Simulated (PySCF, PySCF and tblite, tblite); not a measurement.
# C₅H₁₃O₂S+: conformers and averaged spectra, part 4 of 4

PySCF and tblite. Atoms count from 0.

## (11) Shieldings, conformer 2: mPW1PW91/pcSseg-1 in dichloromethane

Job settings and geometry (Å):

```
{"job": {"xc": "mPW1PW91", "basis": "pcSseg-1", "solvent": "dichloromethane", "grid": 3, "kind": "nmr", "pop": false}, "charge": 1, "multiplicity": 1}
C     -3.279367     0.708300     0.146550
O     -2.487921    -0.285189    -0.496481
C     -1.543700    -0.872128     0.251182
S      0.048892     0.236234     0.317288
C      0.014870     0.930263    -1.348892
C      1.406180    -1.107619     0.026944
O      2.476786    -0.552944    -0.560781
C      3.389371     0.128832     0.292668
H     -3.775232     0.297958     1.028143
H     -4.024543     1.018925    -0.581243
H     -2.665614     1.565367     0.437395
H     -1.230786    -1.803996    -0.219921
H     -1.797299    -1.009485     1.306543
H     -0.049372     2.011413    -1.266633
H      0.938843     0.651634    -1.851579
H     -0.856630     0.543692    -1.873708
H      0.957078    -1.832102    -0.653569
H      1.580088    -1.525049     1.023771
H      2.920752     1.014233     0.731259
H      3.744430    -0.529837     1.087588
H      4.224252     0.428441    -0.335728
```

The program printed:

```text
coarse grid: 17288 points
cycle   1  E = -746.4853886299  dE =  1.039e+00  |g| = 7.071e-01  |ddm| = 3.811e+00
cycle   2  E = -746.3330850767  dE =  1.523e-01  |g| = 1.139e+00  |ddm| = 1.308e+00
cycle   3  E = -746.5764369841  dE = -2.434e-01  |g| = 8.810e-02  |ddm| = 9.095e-01
cycle   4  E = -746.5777134205  dE = -1.276e-03  |g| = 2.913e-02  |ddm| = 7.100e-02
cycle   5  E = -746.5778938294  dE = -1.804e-04  |g| = 1.043e-02  |ddm| = 2.871e-02
cycle   6  E = -746.5779204488  dE = -2.662e-05  |g| = 1.082e-03  |ddm| = 8.445e-03
cycle   7  E = -746.5779207343  dE = -2.855e-07  |g| = 4.925e-04  |ddm| = 1.680e-03
final grid: 245144 points
cycle   8  E = -746.6499476451  dE = -4.326e-05  |g| = 1.033e-02  |ddm| = 2.559e-02
cycle   9  E = -746.6499338240  dE =  1.382e-05  |g| = 1.367e-02  |ddm| = 1.329e-02
cycle  10  E = -746.6499681072  dE = -3.428e-05  |g| = 1.376e-03  |ddm| = 7.854e-03
cycle  11  E = -746.6499684889  dE = -3.817e-07  |g| = 1.349e-04  |ddm| = 1.116e-03
cycle  12  E = -746.6499684924  dE = -3.464e-09  |g| = 8.586e-05  |ddm| = 2.484e-04
cycle  13  E = -746.6499684941  dE = -1.781e-09  |g| = 1.191e-05  |ddm| = 9.238e-05
cycle  14  E = -746.6499684942  dE = -2.774e-11  |g| = 4.270e-06  |ddm| = 1.237e-05
converged SCF energy = -746.6499684942

GIAO shielding tensors (ppm)
atom      isotropic    diamagn.    paramagn.     s11        s22        s33       span
  0 C      123.242     246.110    -122.868     85.976     99.251    184.497     98.521
  1 O      289.342     395.873    -106.531    261.775    271.230    335.020     73.244
  2 C       92.262     252.502    -160.240     50.684    103.044    123.059     72.375
  3 S      441.465    1062.123    -620.658    268.193    506.785    549.417    281.224
  4 C      172.725     256.262     -83.537    157.871    164.371    195.934     38.063
  5 C       90.061     253.164    -163.103     45.805    101.427    122.951     77.146
  6 O      290.180     395.885    -105.705    261.242    278.060    331.238     69.996
  7 C      123.632     246.003    -122.371     86.108    100.428    184.359     98.251
  8 H       27.960      27.380       0.581     24.503     25.120     34.258      9.754
  9 H       27.619      27.135       0.484     23.671     24.828     34.357     10.686
 10 H       28.196      30.896      -2.700     23.829     26.945     33.814      9.985
 11 H       26.622      31.644      -5.021     20.378     28.150     31.339     10.960
 12 H       26.195      32.155      -5.960     21.238     26.376     30.972      9.733
 13 H       29.393      31.284      -1.891     24.305     25.604     38.269     13.965
 14 H       28.937      32.062      -3.125     22.621     28.687     35.503     12.882
 15 H       28.888      32.306      -3.418     22.974     28.618     35.071     12.097
 16 H       26.542      32.031      -5.489     20.569     28.136     30.922     10.353
 17 H       26.231      32.421      -6.190     21.245     26.604     30.844      9.599
 18 H       28.037      30.801      -2.763     23.638     26.833     33.641     10.002
 19 H       28.005      27.528       0.477     24.655     25.148     34.213      9.558
 20 H       27.621      27.048       0.573     23.589     24.969     34.305     10.717
```

Run time: 41 s. Hardware: 1 thread of Arm Neoverse V1, shared host; peak memory 1.1 GiB.

In short: HOMO -8.95 eV, LUMO -1.26 eV.

## (12) Single-point energy, conformer 2: CAM-B3LYP/pcseg-1 in dichloromethane

The job, as its differences from that of step 11:

```diff
@@ -1,2 +1,2 @@
-{"job": {"xc": "mPW1PW91", "basis": "pcSseg-1", "solvent": "dichloromethane", "grid": 3, "kind": "nmr", "pop": false}, "charge": 1, "multiplicity": 1}
+{"job": {"xc": "CAM-B3LYP", "basis": "pcseg-1", "solvent": "dichloromethane", "kind": "sp"}, "charge": 1, "multiplicity": 1}
 C     -3.279367     0.708300     0.146550
```

The program printed:

```text
coarse grid: 17288 points
cycle   1  E = -746.3395487419  dE =  1.239e+00  |g| = 6.992e-01  |ddm| = 4.206e+00
cycle   2  E = -746.2987406802  dE =  4.081e-02  |g| = 8.786e-01  |ddm| = 1.138e+00
cycle   3  E = -746.4406940920  dE = -1.420e-01  |g| = 7.741e-02  |ddm| = 6.586e-01
cycle   4  E = -746.4417249255  dE = -1.031e-03  |g| = 2.649e-02  |ddm| = 7.586e-02
cycle   5  E = -746.4418990024  dE = -1.741e-04  |g| = 6.423e-03  |ddm| = 3.066e-02
cycle   6  E = -746.4419093775  dE = -1.038e-05  |g| = 1.676e-03  |ddm| = 7.975e-03
cycle   7  E = -746.4419102952  dE = -9.178e-07  |g| = 4.223e-04  |ddm| = 2.813e-03
final grid: 160040 points
cycle   8  E = -746.5271991360  dE = -3.710e-05  |g| = 4.472e-03  |ddm| = 1.693e-02
cycle   9  E = -746.5272001896  dE = -1.054e-06  |g| = 4.203e-03  |ddm| = 6.199e-03
cycle  10  E = -746.5272038708  dE = -3.681e-06  |g| = 6.295e-04  |ddm| = 2.868e-03
cycle  11  E = -746.5272039391  dE = -6.826e-08  |g| = 1.675e-04  |ddm| = 5.395e-04
cycle  12  E = -746.5272039460  dE = -6.950e-09  |g| = 4.035e-05  |ddm| = 2.510e-04
cycle  13  E = -746.5272039465  dE = -4.854e-10  |g| = 8.871e-06  |ddm| = 7.343e-05
converged SCF energy = -746.5272039465
```

Run time: 18 s. Hardware: 1 thread of Arm Neoverse V1, shared host; peak memory 0.88 GiB.

Key values: HOMO -10.23 eV, LUMO -0.10 eV.

## (13) Shieldings, conformer 3: mPW1PW91/pcSseg-1 in dichloromethane

Job settings and geometry (Å):

```
{"job": {"xc": "mPW1PW91", "basis": "pcSseg-1", "solvent": "dichloromethane", "grid": 3, "kind": "nmr", "pop": false}, "charge": 1, "multiplicity": 1}
C      2.091954    -0.951759     0.809947
O      1.899688     0.212088     0.002267
C      1.248701     0.044119    -1.172388
S     -0.463566     0.883093    -1.112382
C      0.080291     2.511877    -0.554682
C     -1.082842     0.201265     0.566768
O     -1.140229    -1.145679     0.545252
C     -2.301141    -1.715235    -0.050453
H      2.809458    -1.622188     0.333471
H      1.155030    -1.481992     0.989177
H      2.505500    -0.593541     1.749716
H      1.049006    -0.994390    -1.447468
H      1.743547     0.579357    -1.986722
H     -0.757547     3.019373    -0.086772
H      0.905614     2.391316     0.143160
H      0.400296     3.074412    -1.427126
H     -2.047169     0.699814     0.713100
H     -0.341367     0.529329     1.297320
H     -2.210571    -2.790660     0.078974
H     -3.205636    -1.361195     0.448113
H     -2.347937    -1.472462    -1.115669
```

The program printed:

```text
coarse grid: 17288 points
cycle   1  E = -746.4856860587  dE =  1.037e+00  |g| = 7.133e-01  |ddm| = 3.812e+00
cycle   2  E = -746.3438735698  dE =  1.418e-01  |g| = 1.122e+00  |ddm| = 1.330e+00
cycle   3  E = -746.5779222118  dE = -2.340e-01  |g| = 8.943e-02  |ddm| = 9.218e-01
cycle   4  E = -746.5791607248  dE = -1.239e-03  |g| = 3.591e-02  |ddm| = 8.180e-02
cycle   5  E = -746.5794560575  dE = -2.953e-04  |g| = 9.119e-03  |ddm| = 3.456e-02
cycle   6  E = -746.5794761038  dE = -2.005e-05  |g| = 1.068e-03  |ddm| = 7.324e-03
cycle   7  E = -746.5794763645  dE = -2.608e-07  |g| = 4.762e-04  |ddm| = 1.633e-03
final grid: 245144 points
cycle   8  E = -746.6527677633  dE = -5.113e-05  |g| = 1.026e-02  |ddm| = 2.827e-02
cycle   9  E = -746.6527547372  dE =  1.303e-05  |g| = 1.346e-02  |ddm| = 1.344e-02
cycle  10  E = -746.6527884183  dE = -3.368e-05  |g| = 1.315e-03  |ddm| = 7.950e-03
cycle  11  E = -746.6527887583  dE = -3.401e-07  |g| = 1.872e-04  |ddm| = 1.126e-03
cycle  12  E = -746.6527887654  dE = -7.091e-09  |g| = 8.886e-05  |ddm| = 2.855e-04
cycle  13  E = -746.6527887673  dE = -1.855e-09  |g| = 1.638e-05  |ddm| = 9.622e-05
cycle  14  E = -746.6527887673  dE = -5.775e-11  |g| = 4.136e-06  |ddm| = 1.405e-05
converged SCF energy = -746.6527887673

GIAO shielding tensors (ppm)
atom      isotropic    diamagn.    paramagn.     s11        s22        s33       span
  0 C      121.446     246.871    -125.425     85.853     92.733    185.752     99.900
  1 O      316.995     397.914     -80.919    293.917    322.828    334.240     40.322
  2 C       98.909     251.011    -152.103     60.699    102.364    133.662     72.963
  3 S      392.479    1060.095    -667.616    267.538    399.384    510.516    242.977
  4 C      167.300     253.685     -86.385    151.064    159.095    191.742     40.679
  5 C       93.770     252.498    -158.728     43.141     97.891    140.277     97.136
  6 O      280.444     399.960    -119.516    233.790    281.880    325.662     91.872
  7 C      122.623     245.122    -122.499     85.771     98.293    183.804     98.033
  8 H       27.757      28.315      -0.558     23.679     25.115     34.478     10.799
  9 H       27.655      32.043      -4.388     22.042     29.128     31.795      9.752
 10 H       27.654      29.088      -1.434     23.984     24.739     34.239     10.255
 11 H       26.487      31.673      -5.187     22.139     26.504     30.818      8.679
 12 H       26.234      29.969      -3.734     20.458     25.835     32.410     11.951
 13 H       29.392      29.422      -0.029     23.817     26.690     37.671     13.854
 14 H       28.748      31.321      -2.573     22.737     29.475     34.033     11.296
 15 H       29.063      28.417       0.646     23.865     25.242     38.080     14.215
 16 H       26.338      31.730      -5.392     21.484     26.892     30.638      9.154
 17 H       26.283      33.091      -6.807     22.897     27.343     28.610      5.713
 18 H       27.504      28.137      -0.633     23.465     25.062     33.987     10.522
 19 H       27.926      27.784       0.141     24.404     25.161     34.211      9.808
 20 H       27.898      29.984      -2.086     23.687     26.364     33.643      9.955
```

Wall time 46 s (1 thread of Arm Neoverse V1, shared host); peak memory 1.1 GiB.

In short: HOMO -8.79 eV, LUMO -0.89 eV.

## (14) Single-point energy, conformer 3: CAM-B3LYP/pcseg-1 in dichloromethane

The job, as its differences from that of step 13:

```diff
@@ -1,2 +1,2 @@
-{"job": {"xc": "mPW1PW91", "basis": "pcSseg-1", "solvent": "dichloromethane", "grid": 3, "kind": "nmr", "pop": false}, "charge": 1, "multiplicity": 1}
+{"job": {"xc": "CAM-B3LYP", "basis": "pcseg-1", "solvent": "dichloromethane", "kind": "sp"}, "charge": 1, "multiplicity": 1}
 C      2.091954    -0.951759     0.809947
```

The program printed:

```text
coarse grid: 17288 points
cycle   1  E = -746.3416807767  dE =  1.238e+00  |g| = 7.038e-01  |ddm| = 4.208e+00
cycle   2  E = -746.3057931209  dE =  3.589e-02  |g| = 8.690e-01  |ddm| = 1.150e+00
cycle   3  E = -746.4439275782  dE = -1.381e-01  |g| = 7.692e-02  |ddm| = 6.588e-01
cycle   4  E = -746.4449230544  dE = -9.955e-04  |g| = 2.922e-02  |ddm| = 8.220e-02
cycle   5  E = -746.4451310524  dE = -2.080e-04  |g| = 6.653e-03  |ddm| = 3.397e-02
cycle   6  E = -746.4451420222  dE = -1.097e-05  |g| = 1.685e-03  |ddm| = 7.969e-03
cycle   7  E = -746.4451429158  dE = -8.936e-07  |g| = 3.889e-04  |ddm| = 2.742e-03
final grid: 160040 points
cycle   8  E = -746.5312120420  dE = -3.887e-05  |g| = 4.587e-03  |ddm| = 1.765e-02
cycle   9  E = -746.5312131665  dE = -1.125e-06  |g| = 4.303e-03  |ddm| = 6.372e-03
cycle  10  E = -746.5312170261  dE = -3.860e-06  |g| = 6.262e-04  |ddm| = 2.957e-03
cycle  11  E = -746.5312170932  dE = -6.708e-08  |g| = 1.818e-04  |ddm| = 5.743e-04
cycle  12  E = -746.5312171006  dE = -7.428e-09  |g| = 4.084e-05  |ddm| = 2.385e-04
cycle  13  E = -746.5312171011  dE = -4.829e-10  |g| = 9.205e-06  |ddm| = 7.367e-05
converged SCF energy = -746.5312171011
```

Run time: 18 s. Hardware: 1 thread of Arm Neoverse V1, shared host; peak memory 0.88 GiB.

This run: HOMO -10.09 eV, LUMO 0.26 eV.

## (15) Shieldings, conformer 4: mPW1PW91/pcSseg-1 in dichloromethane

Job settings and geometry (Å):

```
{"job": {"xc": "mPW1PW91", "basis": "pcSseg-1", "solvent": "dichloromethane", "grid": 3, "kind": "nmr", "pop": false}, "charge": 1, "multiplicity": 1}
C     -3.400620    -0.053459    -0.055740
O     -2.233343     0.442933     0.588926
C     -1.161416     0.643432    -0.191756
S     -0.228445    -1.026138    -0.470838
C      0.020742    -1.436878     1.269158
C      1.423643    -0.353874    -0.910370
O      1.756499     0.590548     0.044385
C      3.039823     1.172084    -0.156827
H     -3.233807    -1.066793    -0.432708
H     -3.698899     0.598752    -0.879033
H     -4.181839    -0.066827     0.699975
H     -0.433790     1.270580     0.324879
H     -1.378804     0.997607    -1.204986
H      0.760270    -0.761271     1.689377
H     -0.935276    -1.310764     1.772716
H      0.345538    -2.470438     1.339811
H      1.335169     0.067219    -1.921672
H      2.117552    -1.206295    -0.929284
H      3.083829     1.691948    -1.116553
H      3.171074     1.882888     0.654588
H      3.823182     0.411691    -0.114520
```

The program printed:

```text
coarse grid: 17288 points
cycle   1  E = -746.4811682902  dE =  1.060e+00  |g| = 7.227e-01  |ddm| = 3.811e+00
cycle   2  E = -746.3547842986  dE =  1.264e-01  |g| = 1.097e+00  |ddm| = 1.262e+00
cycle   3  E = -746.5767158875  dE = -2.219e-01  |g| = 8.912e-02  |ddm| = 8.466e-01
cycle   4  E = -746.5778188018  dE = -1.103e-03  |g| = 4.180e-02  |ddm| = 7.883e-02
cycle   5  E = -746.5781307131  dE = -3.119e-04  |g| = 1.105e-02  |ddm| = 3.495e-02
cycle   6  E = -746.5781500258  dE = -1.931e-05  |g| = 3.350e-03  |ddm| = 8.748e-03
cycle   7  E = -746.5781522973  dE = -2.272e-06  |g| = 4.824e-04  |ddm| = 3.078e-03
final grid: 245144 points
cycle   8  E = -746.6511270033  dE = -4.179e-05  |g| = 1.012e-02  |ddm| = 2.524e-02
cycle   9  E = -746.6511143126  dE =  1.269e-05  |g| = 1.324e-02  |ddm| = 1.315e-02
cycle  10  E = -746.6511471275  dE = -3.281e-05  |g| = 1.248e-03  |ddm| = 7.752e-03
cycle  11  E = -746.6511474348  dE = -3.073e-07  |g| = 1.301e-04  |ddm| = 9.717e-04
cycle  12  E = -746.6511474378  dE = -3.030e-09  |g| = 7.915e-05  |ddm| = 2.143e-04
cycle  13  E = -746.6511474393  dE = -1.411e-09  |g| = 1.535e-05  |ddm| = 8.362e-05
cycle  14  E = -746.6511474393  dE = -3.820e-11  |g| = 7.037e-06  |ddm| = 1.520e-05
converged SCF energy = -746.6511474393

GIAO shielding tensors (ppm)
atom      isotropic    diamagn.    paramagn.     s11        s22        s33       span
  0 C      123.016     245.101    -122.086     85.584     99.374    184.088     98.504
  1 O      293.272     397.019    -103.747    255.165    289.582    335.067     79.902
  2 C       91.593     253.625    -162.032     47.089    103.642    124.048     76.958
  3 S      415.421    1060.177    -644.756    310.737    415.268    520.257    209.520
  4 C      168.830     255.433     -86.603    152.163    160.810    193.517     41.353
  5 C      108.930     250.379    -141.449     78.391    101.770    146.630     68.239
  6 O      316.447     404.268     -87.821    279.244    309.178    360.917     81.673
  7 C      124.176     241.292    -117.115     91.064     95.905    185.561     94.497
  8 H       28.066      29.710      -1.644     23.783     26.645     33.769      9.986
  9 H       28.003      27.636       0.367     24.621     25.265     34.124      9.503
 10 H       27.597      27.018       0.579     23.571     24.945     34.275     10.704
 11 H       25.706      32.798      -7.092     18.390     27.773     30.957     12.567
 12 H       26.340      32.922      -6.582     21.644     26.977     30.398      8.754
 13 H       28.538      32.387      -3.850     22.150     28.942     34.521     12.371
 14 H       29.038      31.577      -2.539     22.829     28.520     35.764     12.935
 15 H       29.057      29.665      -0.608     23.897     25.356     37.919     14.022
 16 H       26.855      31.263      -4.408     22.101     26.330     32.135     10.034
 17 H       26.802      30.560      -3.758     21.709     26.210     32.488     10.779
 18 H       28.028      27.388       0.640     23.831     25.396     34.857     11.025
 19 H       27.475      27.965      -0.490     23.278     24.886     34.262     10.983
 20 H       28.049      26.836       1.212     23.943     25.368     34.836     10.893
```

Run time: 45 s. Hardware: 1 thread of Arm Neoverse V1, shared host; peak memory 1.1 GiB.

In short: HOMO -8.73 eV, LUMO -1.06 eV.

## (16) Single-point energy, conformer 4: CAM-B3LYP/pcseg-1 in dichloromethane

The job, as its differences from that of step 15:

```diff
@@ -1,2 +1,2 @@
-{"job": {"xc": "mPW1PW91", "basis": "pcSseg-1", "solvent": "dichloromethane", "grid": 3, "kind": "nmr", "pop": false}, "charge": 1, "multiplicity": 1}
+{"job": {"xc": "CAM-B3LYP", "basis": "pcseg-1", "solvent": "dichloromethane", "kind": "sp"}, "charge": 1, "multiplicity": 1}
 C     -3.400620    -0.053459    -0.055740
```

The program printed:

```text
coarse grid: 17288 points
cycle   1  E = -746.3375723954  dE =  1.262e+00  |g| = 7.114e-01  |ddm| = 4.210e+00
cycle   2  E = -746.3060431215  dE =  3.153e-02  |g| = 8.646e-01  |ddm| = 1.138e+00
cycle   3  E = -746.4426004914  dE = -1.366e-01  |g| = 7.540e-02  |ddm| = 6.350e-01
cycle   4  E = -746.4435811085  dE = -9.806e-04  |g| = 2.794e-02  |ddm| = 8.539e-02
cycle   5  E = -746.4437567241  dE = -1.756e-04  |g| = 8.072e-03  |ddm| = 3.158e-02
cycle   6  E = -746.4437689749  dE = -1.225e-05  |g| = 2.672e-03  |ddm| = 8.106e-03
cycle   7  E = -746.4437705368  dE = -1.562e-06  |g| = 5.952e-04  |ddm| = 3.007e-03
final grid: 160040 points
cycle   8  E = -746.5298132212  dE = -3.568e-05  |g| = 4.617e-03  |ddm| = 1.658e-02
cycle   9  E = -746.5298143725  dE = -1.151e-06  |g| = 4.305e-03  |ddm| = 6.345e-03
cycle  10  E = -746.5298182942  dE = -3.922e-06  |g| = 5.855e-04  |ddm| = 2.922e-03
cycle  11  E = -746.5298183535  dE = -5.930e-08  |g| = 1.658e-04  |ddm| = 5.393e-04
cycle  12  E = -746.5298183594  dE = -5.882e-09  |g| = 3.907e-05  |ddm| = 2.029e-04
cycle  13  E = -746.5298183598  dE = -4.293e-10  |g| = 7.636e-06  |ddm| = 6.518e-05
converged SCF energy = -746.5298183598
```

It took 18 s on 1 thread of Arm Neoverse V1, shared host; peak memory 0.87 GiB.

Key values: HOMO -10.07 eV, LUMO 0.10 eV.

## (17) The ensemble: properties at mPW1PW91/pcSseg-1 in dichloromethane

Job settings and geometry (Å):

```
{"job": {"study": "conf", "smiles": "COC[S+](C)COC", "search": {"seed": 6480, "n_embed": 200, "ff_keep": 26, "window": 4.0, "nmax": 6, "temps": [200, 220, 298.15, 500, 800], "t_ref": 298.15, "order": 0.002, "w0": 100.0}, "level": {"nmr": {"xc": "mPW1PW91", "basis": "pcSseg-1", "solvent": "dichloromethane", "grid": 3}, "sp": {"xc": "CAM-B3LYP", "basis": "pcseg-1", "solvent": "dichloromethane"}, "change": "mPW1PW91/pcSseg-1; solvent dichloromethane; energies CAM-B3LYP/pcseg-1; grid level 3", "top": 4}, "kind": "conf"}, "charge": 1, "multiplicity": 1}
C      2.091954    -0.951759     0.809947
O      1.899688     0.212088     0.002267
C      1.248701     0.044119    -1.172388
S     -0.463566     0.883093    -1.112382
C      0.080291     2.511877    -0.554682
C     -1.082842     0.201265     0.566768
O     -1.140229    -1.145679     0.545252
C     -2.301141    -1.715235    -0.050453
H      2.809458    -1.622188     0.333471
H      1.155030    -1.481992     0.989177
H      2.505500    -0.593541     1.749716
H      1.049006    -0.994390    -1.447468
H      1.743547     0.579357    -1.986722
H     -0.757547     3.019373    -0.086772
H      0.905614     2.391316     0.143160
H      0.400296     3.074412    -1.427126
H     -2.047169     0.699814     0.713100
H     -0.341367     0.529329     1.297320
H     -2.210571    -2.790660     0.078974
H     -3.205636    -1.361195     0.448113
H     -2.347937    -1.472462    -1.115669
```

The program printed:

```text
conformer  sym    E(xTB)   E(DFT)   G(298.15 K)  weight  dipole/D
    1     C1      0.680    1.569    0.696   0.1929    2.575
    2     C1      0.599    2.872    2.228   0.0146    2.375
    3     C1      0.000    0.000    0.000   0.6247    2.625
    4     C1      1.373    1.339    0.779   0.1678    3.003

mean shielding (ppm) by class
class atoms           200 K      220 K   298.15 K      500 K      800 K
  0 C  0,7          122.288    122.345    122.533     122.78     122.91
  1 O  1,6          298.578    298.509    298.203    297.529    296.952
  2 C  2,5           95.859     95.719     95.218     94.467     94.062
  3 S  3            399.741    401.487    407.327    415.346    419.609
  4 C  4            167.233    167.215    167.185     167.33    167.646
  5 H  8,9,10        27.759     27.765     27.786     27.814     27.829
  6 H  11,16         26.371     26.361     26.332     26.305     26.308
  7 H  12,17         26.282     26.286     26.298     26.309      26.31
  8 H  13,14,15      29.049     29.045     29.033     29.022     29.019
```

Against the first level, at 298 K (shieldings, ppm; largest changes first):

```tsv
atoms	PBE0/pcSseg-1	mPW1PW91/pcSseg-1 in dichloromethane	change
S3	416	407	-8
O1, O6	296.1	298.2	+2.1
C2, C5	97.3	95.2	-2.1
C4	169.1	167.2	-1.9
C0, C7	122.8	122.5	-0.3
H12, H17	26.46	26.30	-0.16
H11, H16	26.46	26.33	-0.13
H8, H9, H10 and 3 more	27.67	27.79	+0.12
H13, H14, H15	28.98	29.03	+0.06
```

Weights: from PBE0/pcSseg-1 energies 1: 8 %, 2: 1 %, 3: 57 %, 4: 33 %; from CAM-B3LYP/pcseg-1 in dichloromethane energies 1: 19 %, 2: 1 %, 3: 62 %, 4: 17 % (with a dispersion term where the level has one and the same thermal terms, so they don't follow from the SCF energies alone).

## (18) Summary of results

The summary covers parts 1 to 4.

```
                                quantity                                                value
                              conformers  4; the first in weight is no. 3 (C1), 57 % at 298 K
averaged $^{13}$C shifts (PBE0/pcSseg-1)                                 89.6, 64.1, 17.9 ppm
 averaged $^{1}$H shifts (PBE0/pcSseg-1)                           5.26, 5.25, 4.05, 2.74 ppm
```

What this shows: Conformer 3 leads with 57 % at 298 K, and its share goes from 71 % at 200 K to 34 % at 800 K. Among conformers over 5 %, C2, C5 differ by 13.5 ppm, while the average moves by 2.1 ppm from 200 to 800 K. Between PBE0/pcSseg-1 and mPW1PW91/pcSseg-1 in dichloromethane, S3 changes most, by 8 ppm of raw shielding; the energies behind both averages, dispersion terms included where typed, rank the same conformer first.
